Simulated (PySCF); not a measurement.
# C₇H₆O₃− (doublet): open-shell or spin-flip excitations

What do calculations give for the open-shell or spin-flip excitations of C₇H₆O₃− (doublet) (`[O]c1ccc([O-])cc1CO`)?

Programs: PySCF 2.14.0, with routines of our own; each step states its level. All values are computed. Atoms count from 0.

### 1 The system as given

16 atoms, charge -1, multiplicity 2; geometry from: GFN2-xTB.

### 2 Open-shell or spin-flip excitations: unrestricted TDA PBE0/def2-SVP in toluene

What the job is given:

```
{"job": {"kind": "uabs", "xc": "PBE0", "basis": "def2-SVP", "nstates": 10, "tda": true, "solvent": "toluene", "pol": false}, "charge": -1, "multiplicity": 2}
O      0.678999    -1.822943     1.223062
C     -0.020351    -0.913527     0.680852
C     -1.430370    -0.810808     0.915345
C     -2.200188     0.156687     0.353765
C     -1.651940     1.158394    -0.524098
O     -2.354459     2.056823    -1.046452
C     -0.235913     1.049056    -0.758163
C      0.544667     0.080851    -0.202398
C      2.014351    -0.009191    -0.541739
O      2.818590    -0.521451     0.490492
H     -1.867189    -1.553176     1.573591
H     -3.264265     0.203212     0.554614
H      0.209296     1.784735    -1.419110
H      2.120121    -0.651008    -1.441570
H      2.405488     0.983196    -0.802844
H      2.225567    -1.181907     0.933242
```

Method: unrestricted TDA PBE0/def2-SVP, vertical, IEF-PCM toluene (non-equilibrium linear response), core orbitals frozen in the response.

Launch:

```bash
OMP_NUM_THREADS=1 python excited_run.py task.json out
```

One launch serves the whole session: the jobs run in the order shown.

Standard output:

```text
coarse grid: 14584 points
cycle   1  E = -494.8307178296  dE =  1.744e+00  |g| = 8.275e-01  |ddm| = 3.466e+00
cycle   2  E = -494.2635247247  dE =  5.672e-01  |g| = 1.457e+00  |ddm| = 3.793e+00
cycle   3  E = -495.0841189982  dE = -8.206e-01  |g| = 1.973e-01  |ddm| = 2.924e+00
cycle   4  E = -495.1019938715  dE = -1.787e-02  |g| = 6.463e-02  |ddm| = 3.013e-01
cycle   5  E = -495.1036011118  dE = -1.607e-03  |g| = 2.505e-02  |ddm| = 9.790e-02
cycle   6  E = -495.1039188297  dE = -3.177e-04  |g| = 9.961e-03  |ddm| = 3.858e-02
cycle   7  E = -495.1039803432  dE = -6.151e-05  |g| = 6.227e-03  |ddm| = 1.924e-02
cycle   8  E = -495.1040144129  dE = -3.407e-05  |g| = 2.572e-03  |ddm| = 1.405e-02
cycle   9  E = -495.1040203645  dE = -5.952e-06  |g| = 1.054e-03  |ddm| = 7.562e-03
final grid: 144312 points
cycle  10  E = -495.1911725280  dE = -2.496e-05  |g| = 9.389e-03  |ddm| = 3.565e-02
cycle  11  E = -495.1910895428  dE =  8.299e-05  |g| = 1.721e-02  |ddm| = 3.050e-02
cycle  12  E = -495.1912089399  dE = -1.194e-04  |g| = 1.295e-03  |ddm| = 2.162e-02
cycle  13  E = -495.1912096539  dE = -7.140e-07  |g| = 2.467e-04  |ddm| = 1.516e-03
cycle  14  E = -495.1912097044  dE = -5.049e-08  |g| = 1.381e-04  |ddm| = 4.646e-04
cycle  15  E = -495.1912097277  dE = -2.332e-08  |g| = 6.246e-05  |ddm| = 3.357e-04
cycle  16  E = -495.1912097360  dE = -8.347e-09  |g| = 6.028e-05  |ddm| = 2.259e-04
cycle  17  E = -495.1912097391  dE = -3.040e-09  |g| = 1.545e-05  |ddm| = 1.597e-04
cycle  18  E = -495.1912097396  dE = -4.810e-10  |g| = 1.030e-05  |ddm| = 5.513e-05
converged SCF energy = -495.1912097396

<S^2> of the reference = 0.7646 (exact 0.7500)

Excitations
state   eV       nm        f      <S^2>   main configurations
  1   2.1367    580.3   0.00002   0.811   Hb->Lb 0.93
  2   2.6135    474.4   0.00092   0.802   H-1b->Lb 0.59, H-2b->Lb 0.35
  3   3.1741    390.6   0.06073   0.833   H-2b->Lb 0.47, H-1b->Lb 0.29, Ha->L+1a 0.10
  4   3.3597    369.0   0.04316   0.824   H-3b->Lb 0.66, Ha->La 0.18, Ha->L+1a 0.08
  5   3.4741    356.9   0.09036   0.806   Ha->La 0.78, H-3b->Lb 0.16
  6   4.1458    299.1   0.00150   0.791   H-4b->Lb 0.88
  7   4.5407    273.1   0.06969   2.115   Ha->L+1a 0.26, H-4a->La 0.20, H-3a->La 0.19, H-3b->L+1b 0.12
  8   5.0350    246.2   0.00001   2.324   H-1a->La 0.90, Hb->L+1b 0.09
  9   5.3297    232.6   0.30101   1.478   Ha->L+1a 0.39, H-1b->L+1b 0.16, H-2a->La 0.10
 10   5.3852    230.2   0.00635   1.181   Hb->L+1b 0.86, H-1a->La 0.09
```

Run time: 52 s. Hardware: 1 thread of Arm Neoverse V1, shared host; peak memory 0.75 GiB.

In short:

```csv
quantity,value
⟨S²⟩,0.765
```

Löwdin spin populations:

O0 0.25; C1 0.12; C2 0.04; C3 0.11; C4 0.05; O5 0.29; C6 0.09; C7 0.05; C8 0.00; O9 0.00; H10 0.00; H11 0.00; H12 0.00; H13 0.00; H14 0.00; H15 0.00

### 3 Open-shell or spin-flip excitations: unrestricted TDA PBE0/def2-SVP

The job, as its differences from that of step 2:

```diff
@@ -1,2 +1,2 @@
-{"job": {"kind": "uabs", "xc": "PBE0", "basis": "def2-SVP", "nstates": 10, "tda": true, "solvent": "toluene", "pol": false}, "charge": -1, "multiplicity": 2}
+{"job": {"kind": "uabs", "xc": "PBE0", "basis": "def2-SVP", "nstates": 10, "tda": true}, "charge": -1, "multiplicity": 2}
 O      0.678999    -1.822943     1.223062
```

Level: unrestricted TDA PBE0/def2-SVP, vertical, gas phase, core orbitals frozen in the response.

Standard output:

```text
coarse grid: 14584 points
cycle   1  E = -494.7724188878  dE =  1.802e+00  |g| = 8.371e-01  |ddm| = 3.463e+00
cycle   2  E = -494.0881826416  dE =  6.842e-01  |g| = 1.551e+00  |ddm| = 4.275e+00
cycle   3  E = -495.0319174157  dE = -9.437e-01  |g| = 2.221e-01  |ddm| = 3.403e+00
cycle   4  E = -495.0544414925  dE = -2.252e-02  |g| = 7.661e-02  |ddm| = 3.665e-01
cycle   5  E = -495.0565257975  dE = -2.084e-03  |g| = 3.576e-02  |ddm| = 1.344e-01
cycle   6  E = -495.0571111306  dE = -5.853e-04  |g| = 1.537e-02  |ddm| = 6.166e-02
cycle   7  E = -495.0572393715  dE = -1.282e-04  |g| = 7.145e-03  |ddm| = 2.504e-02
cycle   8  E = -495.0572921304  dE = -5.276e-05  |g| = 2.703e-03  |ddm| = 1.846e-02
cycle   9  E = -495.0573007364  dE = -8.606e-06  |g| = 1.434e-03  |ddm| = 9.358e-03
final grid: 144312 points
cycle  10  E = -495.1445023857  dE = -2.421e-05  |g| = 9.569e-03  |ddm| = 3.577e-02
cycle  11  E = -495.1444080658  dE =  9.432e-05  |g| = 1.802e-02  |ddm| = 3.195e-02
cycle  12  E = -495.1445401932  dE = -1.321e-04  |g| = 1.466e-03  |ddm| = 2.353e-02
cycle  13  E = -495.1445411229  dE = -9.297e-07  |g| = 2.689e-04  |ddm| = 1.818e-03
cycle  14  E = -495.1445411870  dE = -6.408e-08  |g| = 1.689e-04  |ddm| = 5.425e-04
cycle  15  E = -495.1445412174  dE = -3.044e-08  |g| = 8.450e-05  |ddm| = 4.160e-04
cycle  16  E = -495.1445412283  dE = -1.092e-08  |g| = 8.509e-05  |ddm| = 2.636e-04
cycle  17  E = -495.1445412339  dE = -5.620e-09  |g| = 1.791e-05  |ddm| = 2.195e-04
cycle  18  E = -495.1445412345  dE = -6.058e-10  |g| = 1.460e-05  |ddm| = 6.769e-05
converged SCF energy = -495.1445412345

Static polarisability (au): isotropic 90.538, principal 44.070 95.583 131.960

<S^2> of the reference = 0.7655 (exact 0.7500)

Excitations
state   eV       nm        f      <S^2>   main configurations
  1   2.0882    593.7   0.00001   0.814   Hb->Lb 0.93
  2   2.6120    474.7   0.00055   0.804   H-1b->Lb 0.66, H-2b->Lb 0.28
  3   3.2268    384.2   0.05167   0.828   H-2b->Lb 0.51, H-1b->Lb 0.22, Ha->L+1a 0.15
  4   3.3947    365.2   0.04811   0.809   Ha->La 0.50, H-3b->Lb 0.38
  5   3.5012    354.1   0.04887   0.835   Ha->La 0.45, H-3b->Lb 0.45
  6   4.2103    294.5   0.00142   0.794   H-4b->Lb 0.88
  7   4.5632    271.7   0.04210   2.223   H-3a->La 0.22, H-4a->La 0.22, Ha->L+1a 0.20, H-3b->L+1b 0.14
  8   4.9465    250.7   0.00000   2.329   H-1a->La 0.90, Hb->L+1b 0.09
  9   5.2859    234.6   0.00110   1.197   Hb->L+1b 0.88, H-1a->La 0.09
 10   5.3356    232.4   0.03018   2.134   H-2a->La 0.75, H-1b->L+1b 0.10
```

Run time: 64 s. Hardware: 1 thread of Arm Neoverse V1, shared host; peak memory 0.77 GiB.

In short:

```csv
quantity,value
⟨S²⟩,0.765
```

### 4 Open-shell or spin-flip excitations: unrestricted TDDFT HSE06/def2-SVP

What the job is given:

```
{"job": {"kind": "uabs", "xc": "HSE06", "basis": "def2-SVP", "nstates": 6, "tda": false, "scf": {"max_cycle": 69}}, "charge": -1, "multiplicity": 2}
O      0.882699    -2.369826     1.589981
C     -0.026456    -1.187585     0.885108
C     -1.859481    -1.054050     1.189948
C     -2.860244     0.203693     0.459894
C     -2.147522     1.505912    -0.681327
O     -3.060797     2.673870    -1.360388
C     -0.306687     1.363773    -0.985612
C      0.708067     0.105106    -0.263117
C      2.618656    -0.011948    -0.704261
O      3.664167    -0.677886     0.637640
H     -2.427346    -2.019129     2.045668
H     -4.243545     0.264176     0.720998
H      0.272085     2.320156    -1.844843
H      2.756157    -0.846310    -1.874041
H      3.127134     1.278155    -1.043697
H      2.893237    -1.536479     1.213215
```

Method: unrestricted TDDFT HSE06/def2-SVP, vertical, gas phase, core orbitals frozen in the response.

Standard output:

```text
final grid: 144312 points
cycle   1  E = -493.4252519143  dE = -8.843e-01  |g| = 1.202e+00  |ddm| = 2.653e+00
cycle   2  E = -474.3620013314  dE =  1.906e+01  |g| = 4.692e+00  |ddm| = 5.552e+00
cycle   3  E = -493.9310291083  dE = -1.957e+01  |g| = 5.728e-01  |ddm| = 5.360e+00
cycle   4  E = -493.8941522834  dE =  3.688e-02  |g| = 6.482e-01  |ddm| = 1.174e+00
cycle   5  E = -494.1247333947  dE = -2.306e-01  |g| = 2.341e-01  |ddm| = 7.144e-01
cycle   6  E = -494.1459198672  dE = -2.119e-02  |g| = 1.593e-01  |ddm| = 3.568e-01
cycle   7  E = -494.1605321104  dE = -1.461e-02  |g| = 6.947e-02  |ddm| = 1.861e-01
cycle   8  E = -494.1622942650  dE = -1.762e-03  |g| = 4.877e-02  |ddm| = 9.082e-02
cycle   9  E = -494.1634718919  dE = -1.178e-03  |g| = 2.102e-02  |ddm| = 4.929e-02
cycle  10  E = -494.1636005291  dE = -1.286e-04  |g| = 3.030e-02  |ddm| = 5.393e-02
[... 49 cycles left out ...]
cycle  60  E = -494.1635716871  dE = -4.662e-05  |g| = 2.814e-03  |ddm| = 1.674e-02
cycle  61  E = -494.1639225763  dE = -3.509e-04  |g| = 3.481e-03  |ddm| = 1.085e-01
cycle  62  E = -494.1645335902  dE = -6.110e-04  |g| = 5.353e-03  |ddm| = 1.330e-01
cycle  63  E = -494.1649838060  dE = -4.502e-04  |g| = 7.194e-03  |ddm| = 8.032e-02
cycle  64  E = -494.1643590457  dE =  6.248e-04  |g| = 4.666e-03  |ddm| = 1.142e-01
cycle  65  E = -494.1640716302  dE =  2.874e-04  |g| = 3.791e-03  |ddm| = 6.202e-02
cycle  66  E = -494.1634235787  dE =  6.481e-04  |g| = 3.650e-03  |ddm| = 1.990e-01
cycle  67  E = -494.1634089079  dE =  1.467e-05  |g| = 2.858e-03  |ddm| = 7.448e-03
cycle  68  E = -494.1633660736  dE =  4.283e-05  |g| = 3.019e-03  |ddm| = 1.587e-02
cycle  69  E = -494.1632816036  dE =  8.447e-05  |g| = 3.052e-03  |ddm| = 3.010e-02
SCF not converged, last energy = -494.1632816036
```

Run time: 3.1 min. Hardware: 1 thread of Arm Neoverse V1, shared host; peak memory 0.76 GiB.

**What went wrong.** All coordinates were scaled by 1.30; on that geometry the gradient is still 3.1e-03 after 69 cycles. Cure: restore the coordinates. Numbers printed on the way are no properties of the molecule.

### 5 Summary of results

```
                                                                                                 quantity                               value
lowest and brightest state of nearly pure spin, of 10 (step 2, unrestricted TDA PBE0/def2-SVP in toluene)         2.14 eV; 3.47 eV, f = 0.090
           lowest and brightest state of nearly pure spin, of 10 (step 3, unrestricted TDA PBE0/def2-SVP)         2.09 eV; 3.23 eV, f = 0.052
                                                                                                     runs  1 failed, 0 ended on unsound input
```

What this shows: States whose ⟨S²⟩ lies well above the reference's are mixtures of spin states, an artefact of the unrestricted response, and are left out of the summary. For an anion in the gas phase, states above the energy of detachment are held by the basis alone, so excitations and responses hang on it. The lowest state of nearly pure spin runs from 2.09 to 2.14 eV over the runs.
